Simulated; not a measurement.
EuI3:

```xyz
4
Lattice="0.0000 3.6980 3.6980 3.6980 0.0000 3.6980 3.6980 3.6980 0.0000" Properties=species:S:1:pos:R:3 pbc="T T T"
Eu    0.0000    0.0000    0.0000
I     3.6980    3.6980    3.6980
I     1.8490    1.8490    1.8490
I     5.5471    5.5471    5.5471
```

The cell comes from a database or a generator and needn't be the stable form of this composition.

* Program: an electronic-structure code
* Task: single point
* Functional: PBE
* Potentials or basis: built-in PAW
* Cutoff: 420 eV (not typed: the program's choice for these potentials)
* k mesh: 6 × 6 × 6
* Occupations: fermi-dirac, width 0.05 eV
* Spin: collinear spin, ferromagnetic start
* Starting moments: [7.0, 0.0, 0.0, 0.0] μB

On this cell: pressure 20.9 GPa; largest force zero by symmetry; net moment 6.16 μB per cell; site moments Eu +6.60; I -0.23, -0.13 μB; band gap on the k mesh none (metal or under the smearing width).

The same run follows on a disturbed copy (atoms moved at random, drawn with an rms of 0.05 Å):

```
Eu I
1.0
     0.00000    3.69804    3.69804
     3.69804    0.00000    3.69804
     3.69804    3.69804    0.00000
Eu I
1 3
Cartesian
  0.0018 0.0610 -0.0331
  3.7000 3.7391 3.7086
  1.8156 1.8462 1.8791
  5.5862 5.5678 5.5308
```

What changes?

The energy (extrapolated to zero smearing) moves by +7.8 meV/atom; pressure 21.0 GPa; largest force 0.545 eV/Å; net moment 6.16 μB per cell; site moments Eu +6.60; I -0.22, -0.12 μB; band gap on the k mesh none (metal or under the smearing width).

Forces in eV/Å, atoms in the order of the input:
```
Eu   0.032 -0.253  0.150
I   -0.005 -0.238  0.046
I    0.295  0.344 -0.303
I   -0.321  0.148  0.107
```

Stress tensor (GPa, compression positive):
```
21.09  0.10 -0.06
 0.10 20.97 -0.22
-0.06 -0.22 21.04
```

Caveats: spin-orbit coupling is left out, which moves the levels of the heavy elements; without U or exact exchange the f levels are misplaced, which can close gaps and shift moments and volumes; so large a pressure means that the cell lies far from this level's equilibrium, or that cutoff or potentials fall short (some runs).

Of two timed runs behind this (PBE single point; inputs of 4 atoms), the shorter took 6.3 s of wall time and the longer 38 s, on 2 threads of Intel Xeon 6975P-C (Granite Rapids). Launch command: `dft run input.yaml --threads 2 --pin off --max-ram 5632MiB --backend cpu --events-out ev --progress --plain --runs-dir out`. The hosts were shared, so the times are rough. The program was a development build.
